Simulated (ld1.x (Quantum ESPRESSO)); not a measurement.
# Pseudopotential generation for Ge: TM, PBE

Task: generate the file, and judge it by its errors in other configurations, its logarithmic derivatives, its ghosts and its cutoff.

Program: ld1.x (Quantum ESPRESSO) 7.5. Reference atom: PBE, scalar-relativistic, spherical and spin-unpolarised. All values are calculated.

**1. The atom and the settings**

The settings as typed:

```
element                        : germanium (Ge, Z = 32)
type                           : norm-conserving Troullier–Martins (Kleinman–Bylander form)
frozen core                    : [Ne]
valence charge                 : 22
reference configuration        : 3s2 3p6 3d10 4s2 4p2
partial waves                  : 3s (bound): rc 0.65 bohr; 3p (bound): rc 0.60 bohr; 3d (bound): rc 0.85 bohr
occupied shells without a wave : 4p, 4s
local potential                : all-electron potential smoothed inside 0.75 bohr (lloc = -1)
core correction                : not asked for
```

The outer shells as boxes (Hund's rule for the drawing; the calculation is spin-unpolarised):

```
[Ne] core
3s [↑↓]
3p [↑↓][↑↓][↑↓]
3d [↑↓][↑↓][↑↓][↑↓][↑↓]
4s [↑↓]
4p [↑ ][↑ ][  ]
```

An earlier all-electron run gives the scale for the radii.

All-electron outer shells of the reference configuration (PBE, scalar-relativistic, ld1.x):

```json
{"shell": "2s", "level (eV)": "-1371.79", "outermost node (bohr)": "0.06", "outermost maximum (bohr)": "0.18"}
{"shell": "2p", "level (eV)": "-1198.71", "outermost node (bohr)": "–", "outermost maximum (bohr)": "0.14"}
{"shell": "3s", "level (eV)": "-168.49", "outermost node (bohr)": "0.26", "outermost maximum (bohr)": "0.54"}
{"shell": "3p", "level (eV)": "-115.62", "outermost node (bohr)": "0.23", "outermost maximum (bohr)": "0.54"}
{"shell": "3d", "level (eV)": "-29.31", "outermost node (bohr)": "–", "outermost maximum (bohr)": "0.50"}
{"shell": "4s", "level (eV)": "-11.73", "outermost node (bohr)": "0.77", "outermost maximum (bohr)": "1.75"}
{"shell": "4p", "level (eV)": "-3.90", "outermost node (bohr)": "0.82", "outermost maximum (bohr)": "2.22"}
```

**2. Generation**

Contents of Ge.in:

```
 &input
   title='Ge', zed=32., rel=1, dft='PBE', iswitch=3,
   config='[Ar] 3d10 4s2 4p2',
   nld=3, rlderiv=0.95, eminld=-14.0, emaxld=5.0, deld=0.04
 /
 &inputp
   pseudotype=2, tm=.true., lloc=-1, rcloc=0.75,
   nlcc=.false.,
   file_pseudopw='Ge.UPF', file_wfcaegen='ae.wfc', file_wfcncgen='nc.wfc', file_beta='beta', file_chi='chi'
 /
3
3S  1  0   2.00   0.00  0.65  0.65  0.0
3P  2  1   6.00   0.00  0.60  0.60  0.0
3D  3  2  10.00   0.00  0.85  0.85  0.0
 &test
   configts(1)='3s2 3p6 3d10 4s2 4p2'
 /
```

Started as:

```
$ ld1.x < Ge.in > Ge.out
```

The output, Ge.out (without the banner and most projector matrices):

```text
     Program LD1 v.7.5
     --------------------------- All-electron run ----------------------------

     Ge
     scalar relativistic calculation

     atomic number is 32.00
     dft =PBE   lsd =0 sic =0 latt =0  beta=0.20 tr2=1.0E-14
     Exchange-correlation= PBE
                           (   1   4   3   4   0   0   0)
     mesh =1207 r(mesh) = 100.41023 a.u. xmin = -7.00 dx = 0.01250
     1 Ry =  13.60569312 eV, c = 137.03599908

     n l     nl                  e(Ry)          e(Ha)          e(eV)
     1 0     1S 1( 2.00)      -805.6314      -402.8157    -10961.1741
     2 0     2S 1( 2.00)      -100.8250       -50.4125     -1371.7939
     2 1     2P 1( 6.00)       -88.1036       -44.0518     -1198.7111
     3 0     3S 1( 2.00)       -12.3839        -6.1919      -168.4909
     3 1     3P 1( 6.00)        -8.4979        -4.2490      -115.6205
     3 2     3D 1(10.00)        -2.1543        -1.0772       -29.3109
     4 0     4S 1( 2.00)        -0.8622        -0.4311       -11.7311
     4 1     4P 1( 2.00)        -0.2863        -0.1431        -3.8953

     final scf error:  3.0E-15 reached in  36 iterations

     Etot =   -4197.669992 Ry,   -2098.834996 Ha,  -57112.209742 eV

     Ekin =    4273.695468 Ry,    2136.847734 Ha,   58146.589038 eV
     Encl =  -10116.689522 Ry,   -5058.344761 Ha, -137644.573051 eV
     Eh   =    1804.321722 Ry,     902.160861 Ha,   24549.047641 eV
     Exc  =    -158.997660 Ry,     -79.498830 Ha,   -2163.273369 eV

     normalization and overlap integrals

     s(1S/1S) =  1.000000  <r> =   0.0470  <r2> =    0.0030  r(max) =   0.0309
     s(2S/2S) =  1.000000  <r> =   0.2100  <r2> =    0.0520  r(max) =   0.1754
     s(2P/2P) =  1.000000  <r> =   0.1837  <r2> =    0.0414  r(max) =   0.1418
     s(3S/3S) =  1.000000  <r> =   0.6242  <r2> =    0.4495  r(max) =   0.5402
     s(3P/3P) =  1.000000  <r> =   0.6470  <r2> =    0.4929  r(max) =   0.5402
     s(3D/3D) =  1.000000  <r> =   0.7365  <r2> =    0.6969  r(max) =   0.5012
     s(4S/4S) =  1.000000  <r> =   2.1162  <r2> =    5.1841  r(max) =   1.7494
     s(4P/4P) =  1.000000  <r> =   2.8993  <r2> =   10.0650  r(max) =   2.2184

     ------------------------ End of All-electron run ------------------------

     --------------------- Generating NC pseudopotential ---------------------

      Generating local potential from pseudized AE potential:
      Matching radius rcloc =   0.7500

      Local pseudo, rcloc= 0.748 Estimated cut-off energy=    43.98 Ry

      Wfc   3S  rcut= 0.644  Using Troullier-Martins method

      Wfc   3P  rcut= 0.597  Using Troullier-Martins method

      Wfc   3D  rcut= 0.847  Using Troullier-Martins method

     ------------------- End of pseudopotential generation -------------------

     [... the all-electron block is printed once more ...]


     Computing logarithmic derivative in   0.95412
     Computing logarithmic derivative in   0.95412
     Computing the partial wave expansion
     R is outside the sphere for l=    0 j= 0.00
     R is outside the sphere for l=    1 j= 0.00
     R is outside the sphere for l=    2 j= 0.00

     ---------------------- Testing the pseudopotential ----------------------

     Ge
     scalar relativistic calculation

     atomic number is 32.00   valence charge is 22.00
     dft =PBE   lsd =0 sic =0 latt =0  beta=0.20 tr2=1.0E-14
     mesh =1207 r(mesh) = 100.41023 xmin = -7.00 dx = 0.01250

     n l     nl             e AE (Ry)        e PS (Ry)    De AE-PS (Ry)
     1 0     3S   1( 2.00)      -12.38385      -12.38438        0.00053
     2 1     3P   1( 6.00)       -8.49795       -8.49836        0.00041
     3 2     3D   1(10.00)       -2.15431       -2.15435        0.00004
     2 0     4S   1( 2.00)       -0.86222       -0.87326        0.01103  !
     3 1     4P   1( 2.00)       -0.28630       -0.28703        0.00073

     eps = 5.5E-15  iter = 21

     Etot =   -4197.669992 Ry,   -2098.834996 Ha,  -57112.209742 eV
     Etotps =  -584.908239 Ry,    -292.454120 Ha,   -7958.082009 eV

     Ekin =     363.706646 Ry,     181.853323 Ha,    4948.481008 eV
     Encl =   -1360.186186 Ry,    -680.093093 Ha,  -18506.275841 eV
     Ehrt =     500.300197 Ry,     250.150098 Ha,    6806.930944 eV
     Ecxc =     -49.341671 Ry,     -24.670836 Ha,    -671.327640 eV
     Epseu=     -39.387224 Ry,     -19.693612 Ha,    -535.890479 eV

     ---------------------- End of pseudopotential test ----------------------
```

Wall time 3 s (1 thread, shared host). (Generation and the later configuration tests together.)

All-electron and pseudo partial waves u(r) = r·R(r), from the program's wave files:

```csv
r (bohr),3d AE,3d PS
0.042,0.0214,0.0045
0.085,0.1170,0.0356
0.128,0.2721,0.1134
0.170,0.4475,0.2413
0.212,0.6204,0.4131
0.255,0.7780,0.6147
0.298,0.9079,0.8150
0.340,1.0059,0.9848
0.382,1.0764,1.1122
0.425,1.1227,1.1924
0.467,1.1462,1.2254
0.510,1.1520,1.2229
0.552,1.1435,1.1970
0.595,1.1235,1.1575
0.638,1.0950,1.1129
0.680,1.0613,1.0689
0.722,1.0236,1.0259
0.765,0.9823,0.9827
0.807,0.9404,0.9404
0.850,0.8969,0.8969
0.892,0.8543,0.8543
0.935,0.8112,0.8112
0.977,0.7700,0.7700
1.020,0.7289,0.7289
1.062,0.6902,0.6902
1.105,0.6520,0.6520
```

**3. Transferability test**

Contents of Ge.test.in:

```
 &input
   title='Ge', zed=32., rel=1, dft='PBE', iswitch=2,
   config='[Ar] 3d10 4s2 4p2'
 /
 &test
   file_pseudo='Ge.UPF', nconf=8,
   configts(1)='3s2 3p6 3d10 4s2 4p2',
   configts(2)='3s2 3p6 3d10 4s2 4p1',
   configts(3)='3s2 3p6 3d10 4s2 4p0',
   configts(4)='3s2 3p6 3d10 4s1 4p0',
   configts(5)='3s1 3p6 3d10 4s2 4p2',
   configts(6)='3s2 3p5 3d10 4s2 4p2',
   configts(7)='3s2 3p6 3d9 4s2 4p2',
   configts(8)='3s2 3p6 3d10 4s0 4p0'
 /
```

Started as:

```
$ ld1.x < Ge.test.in > Ge.test.out
```

Ge.test.out, the pseudopotential blocks:

```text
     ---------------------- Testing the pseudopotential ----------------------

     Ge
     scalar relativistic calculation

     atomic number is 32.00   valence charge is 22.00
     dft =PBE   lsd =0 sic =0 latt =0  beta=0.20 tr2=1.0E-14
     mesh =1207 r(mesh) = 100.41023 xmin = -7.00 dx = 0.01250

     n l     nl             e AE (Ry)        e PS (Ry)    De AE-PS (Ry)
     1 0     3S   1( 2.00)      -12.38385      -12.38438        0.00053
     2 1     3P   1( 6.00)       -8.49795       -8.49836        0.00041
     3 2     3D   1(10.00)       -2.15431       -2.15435        0.00004
     2 0     4S   1( 2.00)       -0.86222       -0.87326        0.01103  !
     3 1     4P   1( 2.00)       -0.28630       -0.28703        0.00073

     eps = 6.2E-15  iter = 21

     Etot =   -4197.669992 Ry,   -2098.834996 Ha,  -57112.209742 eV
     Etotps =  -584.908239 Ry,    -292.454120 Ha,   -7958.082008 eV

     Ekin =     363.706646 Ry,     181.853323 Ha,    4948.481009 eV
     Encl =   -1360.186186 Ry,    -680.093093 Ha,  -18506.275840 eV
     Ehrt =     500.300197 Ry,     250.150098 Ha,    6806.930943 eV
     Ecxc =     -49.341671 Ry,     -24.670836 Ha,    -671.327640 eV
     Epseu=     -39.387224 Ry,     -19.693612 Ha,    -535.890479 eV

     ---------------------- End of pseudopotential test ----------------------

     ---------------------- Testing the pseudopotential ----------------------

     Ge
     [...]
     n l     nl             e AE (Ry)        e PS (Ry)    De AE-PS (Ry)
     1 0     3S   1( 2.00)      -13.04723      -13.04868        0.00146
     2 1     3P   1( 6.00)       -9.16139       -9.16271        0.00133
     3 2     3D   1(10.00)       -2.81637       -2.81750        0.00113
     2 0     4S   1( 2.00)       -1.45956       -1.47252        0.01295  !
     3 1     4P   1( 1.00)       -0.82628       -0.82781        0.00152

     eps = 1.5E-15  iter = 19

     Etot =   -4197.122869 Ry,   -2098.561434 Ha,  -57104.765750 eV
     Etotps =  -584.359919 Ry,    -292.179960 Ha,   -7950.621733 eV
     dEtot_ae =       0.547123 Ry
     dEtot_ps =       0.548320 Ry,   Delta E=      -0.001197 Ry

     [...]
     ---------------------- End of pseudopotential test ----------------------

     ---------------------- Testing the pseudopotential ----------------------

     Ge
     [...]
     n l     nl             e AE (Ry)        e PS (Ry)    De AE-PS (Ry)
     1 0     3S   1( 2.00)      -13.85029      -13.85254        0.00226
     2 1     3P   1( 6.00)       -9.96437       -9.96644        0.00207
     3 2     3D   1(10.00)       -3.61570       -3.61796        0.00226
     2 0     4S   1( 2.00)       -2.14976       -2.16504        0.01528  !
     3 1     4P   1( 0.00)       -1.45571       -1.45804        0.00233

     eps = 7.8E-15  iter = 22

     Etot =   -4195.988126 Ry,   -2097.994063 Ha,  -57089.326796 eV
     Etotps =  -583.223097 Ry,    -291.611548 Ha,   -7935.154474 eV
     dEtot_ae =       1.681865 Ry
     dEtot_ps =       1.685143 Ry,   Delta E=      -0.003277 Ry

     [...]
     ---------------------- End of pseudopotential test ----------------------

     ---------------------- Testing the pseudopotential ----------------------

     Ge
     [...]
     n l     nl             e AE (Ry)        e PS (Ry)    De AE-PS (Ry)
     1 0     3S   1( 2.00)      -14.88343      -14.89226        0.00882  !
     2 1     3P   1( 6.00)      -10.99652      -11.00488        0.00836  !
     3 2     3D   1(10.00)       -4.63739       -4.64638        0.00899  !
     2 0     4S   1( 1.00)       -2.97339       -2.99424        0.02084  !
     3 1     4P   1( 0.00)       -2.20993       -2.21518        0.00525  !

     eps = 6.8E-15  iter = 25

     Etot =   -4193.431031 Ry,   -2096.715516 Ha,  -57054.535744 eV
     Etotps =  -580.647744 Ry,    -290.323872 Ha,   -7900.115014 eV
     dEtot_ae =       4.238961 Ry
     dEtot_ps =       4.260495 Ry,   Delta E=      -0.021535 Ry

     [...]
     ---------------------- End of pseudopotential test ----------------------

     ---------------------- Testing the pseudopotential ----------------------

     Ge
     [...]
     n l     nl             e AE (Ry)        e PS (Ry)    De AE-PS (Ry)
     1 0     3S   1( 1.00)      -13.94586      -13.94578       -0.00008
     2 1     3P   1( 6.00)      -10.04266      -10.04055       -0.00211
     3 2     3D   1(10.00)       -3.63876       -3.64032        0.00156
     2 0     4S   1( 2.00)       -1.67698       -1.69380        0.01681  !
     3 1     4P   1( 2.00)       -0.97103       -0.97259        0.00156

     eps = 2.1E-15  iter = 24

     Etot =   -4184.529428 Ry,   -2092.264714 Ha,  -56933.423262 eV
     Etotps =  -571.764079 Ry,    -285.882039 Ha,   -7779.246596 eV
     dEtot_ae =      13.140564 Ry
     dEtot_ps =      13.144160 Ry,   Delta E=      -0.003596 Ry

     [...]
     ---------------------- End of pseudopotential test ----------------------

     ---------------------- Testing the pseudopotential ----------------------

     Ge
     [...]
     n l     nl             e AE (Ry)        e PS (Ry)    De AE-PS (Ry)
     1 0     3S   1( 2.00)      -13.92861      -13.92646       -0.00215
     2 1     3P   1( 5.00)      -10.02625      -10.02215       -0.00410
     3 2     3D   1(10.00)       -3.62134       -3.62322        0.00188
     2 0     4S   1( 2.00)       -1.67628       -1.69287        0.01658  !
     3 1     4P   1( 2.00)       -0.97088       -0.97240        0.00152

     eps = 6.2E-15  iter = 21

     Etot =   -4188.432515 Ry,   -2094.216257 Ha,  -56986.527461 eV
     Etotps =  -575.668836 Ry,    -287.834418 Ha,   -7832.373526 eV
     dEtot_ae =       9.237477 Ry
     dEtot_ps =       9.239403 Ry,   Delta E=      -0.001926 Ry

     [...]
     ---------------------- End of pseudopotential test ----------------------

     ---------------------- Testing the pseudopotential ----------------------

     Ge
     [...]
     n l     nl             e AE (Ry)        e PS (Ry)    De AE-PS (Ry)
     1 0     3S   1( 2.00)      -13.87318      -13.87452        0.00134
     2 1     3P   1( 6.00)       -9.96991       -9.97153        0.00163
     3 2     3D   1( 9.00)       -3.58009       -3.57630       -0.00380
     2 0     4S   1( 2.00)       -1.67091       -1.68760        0.01669  !
     3 1     4P   1( 2.00)       -0.96867       -0.97043        0.00176

     eps = 5.4E-15  iter = 19

     Etot =   -4194.826643 Ry,   -2097.413321 Ha,  -57073.524006 eV
     Etotps =  -582.065938 Ry,    -291.032969 Ha,   -7919.410535 eV
     dEtot_ae =       2.843349 Ry
     dEtot_ps =       2.842301 Ry,   Delta E=       0.001048 Ry

     [...]
     ---------------------- End of pseudopotential test ----------------------

     ---------------------- Testing the pseudopotential ----------------------

     Ge
     [...]
     n l     nl             e AE (Ry)        e PS (Ry)    De AE-PS (Ry)
     1 0     3S   1( 2.00)      -15.99688      -16.01382        0.01694  !
     2 1     3P   1( 6.00)      -12.10813      -12.12420        0.01607  !
     3 2     3D   1(10.00)       -5.73553       -5.75281        0.01729  !
     2 0     4S   1( 0.00)       -3.84393       -3.87152        0.02759  !
     3 1     4P   1( 0.00)       -3.00875       -3.01771        0.00896  !

     eps = 3.2E-15  iter = 12

     Etot =   -4190.024885 Ry,   -2095.012443 Ha,  -57008.192764 eV
     Etotps =  -577.217187 Ry,    -288.608593 Ha,   -7853.439908 eV
     dEtot_ae =       7.645107 Ry
     dEtot_ps =       7.691052 Ry,   Delta E=      -0.045946 Ry

     [...]
     ---------------------- End of pseudopotential test ----------------------
```

Energies count from the reference configuration 3s2 3p6 3d10 4s2 4p2; the error is all-electron less pseudo.

| valence configuration | charge | ΔE all-electron (eV) | error AE − PS (meV) |
| --- | --- | --- | --- |
| 3s2 3p6 3d10 4s2 4p1 | +1 | 7.444 | -16 |
| 3s2 3p6 3d10 4s2 4p0 | +2 | 22.883 | -45 |
| 3s2 3p6 3d10 4s1 4p0 | +3 | 57.674 | -293 |
| 3s1 3p6 3d10 4s2 4p2 | +1 | 178.786 | -49 |
| 3s2 3p5 3d10 4s2 4p2 | +1 | 125.682 | -26 |
| 3s2 3p6 3d9 4s2 4p2 | +1 | 38.686 | +14 |
| 3s2 3p6 3d10 4s0 4p0 | +4 | 104.017 | -625 |

**4. Logarithmic derivatives**

Taken from the files of the generation run. The phase is arctan(r·u′/u) with u = r·R, unwrapped, with energies in Ry. A pole is an energy at which the radial function vanishes at the test radius. The pseudo phase is shifted by a multiple of π to meet the all-electron one at the reference energy. Levels narrower than the energy grid can be missing from the poles. The last column is the largest difference on the grid between −1 and +1 Ry.

| channel | radius (bohr) | reference (Ry) | poles AE | poles PS | window around the reference with phases within 0.05 rad (Ry) | largest difference near zero (rad) |
| --- | --- | --- | --- | --- | --- | --- |
| s | 0.95 | -12.38 | -8.66 | -8.68 | the whole range | 0.008 |
| p | 0.95 | -8.50 | -4.48 | -4.49 | the whole range | 0.001 |
| d | 0.95 | -2.15 | 1.73 | 1.79 | the whole range | 0.003 |

Phases (rad) along the scan:

```
E (Ry)    s AE    s PS    d AE    d PS
-14.00  -0.458  -0.460   1.261   1.262
-13.04  -0.979  -0.980   1.246   1.247
-12.08  -1.248  -1.248   1.228   1.229
-11.12  -1.393  -1.393   1.206   1.207
-10.16  -1.483  -1.483   1.179   1.180
 -9.20  -1.544  -1.544   1.145   1.146
 -8.24  -1.589  -1.590   1.099   1.101
 -7.28  -1.624  -1.626   1.037   1.039
 -6.32  -1.654  -1.655   0.943   0.945
 -5.36  -1.679  -1.681   0.789   0.792
 -4.40  -1.702  -1.704   0.505   0.508
 -3.44  -1.723  -1.726  -0.031  -0.029
 -2.48  -1.743  -1.747  -0.693  -0.693
 -1.52  -1.762  -1.767  -1.114  -1.113
 -0.56  -1.782  -1.788  -1.334  -1.333
  0.40  -1.803  -1.810  -1.462  -1.459
  1.36  -1.824  -1.833  -1.545  -1.542
  2.32  -1.847  -1.859  -1.606  -1.601
  3.28  -1.872  -1.887  -1.653  -1.648
  4.24  -1.900  -1.919  -1.694  -1.687
```

**5. Cutoff and ghost test in a Bessel basis**

This step uses the generator's waves and projectors in a separate script. Basis: spherical Bessel functions vanishing at 20 bohr, q² up to the cutoff; potential fixed at the reference.

All-electron valence levels (Ry): 3s -12.3839, 4s -0.8622, 3p -8.4979, 4p -0.2863, 3d -2.1543. The lowest levels of each channel (Ry) by cutoff; the last column sums, over occupied levels, occupation times the distance from the level at 400 Ry. A positive value is a state of the box, at any cutoff.

```csv
cutoff (Ry),s #1,s #2,p #1,p #2,d #1,f #1,Σ f·Δε (mRy)
8,-8.7643,-0.4657,-1.8384,-0.0269,0.0520,0.1080,70584.9
25,-11.1718,-0.7791,-5.6413,-0.1492,0.0483,0.1080,42044.3
50,-11.4069,-0.7987,-7.9202,-0.2511,-0.0028,0.1080,27146.5
100,-12.1874,-0.8551,-8.4661,-0.2857,-0.6739,0.1080,15417.2
180,-12.3380,-0.8675,-8.4840,-0.2864,-1.9149,0.1080,2572.6
400,-12.3823,-0.8730,-8.4978,-0.2870,-2.1538,0.1080,0.0
```

The sum stays within 10 mRy only somewhere over 300 Ry and within 1 mRy only somewhere over 300 Ry. The sum leaves out empty levels, which can need more. Ghost test: no level below the all-electron spectrum of its channel (s, p, d, f tested).

**6. Outcome**

| quantity | value |
| --- | --- |
| cutoffs for 10 and 1 mRy, occupied levels | over 300 Ry and over 300 Ry |
| bound ghosts | none found |
| largest miss of a reference level | 150 meV (4s) |
| largest test error (AE − PS) | -625 meV, for 3s2 3p6 3d10 4s0 4p0 |
| largest phase difference near zero energy, channels read | 0.008 rad |

**Reading.** Already in the reference configuration the 4s level is off by 150 meV; it has no partial wave or projector of its own. By total energies transferability is poor: the largest error is 625 meV on 104.0 eV, for 3s2 3p6 3d10 4s0 4p0. That test lies far up in energy; among those under 40 eV, nearer to bonding, the largest error is 45 meV. By its cutoff, over 300 Ry for the looser tolerance, it is very hard. The slowest level is 3s: taken alone it needs over 300 Ry to come within 1 mRy, against 300 Ry for 4s. No bound ghost shows below the valence levels. Near zero energy the phases of the channels with partial waves agree within 0.008 rad. All of this concerns the isolated atom, not yet a solid.
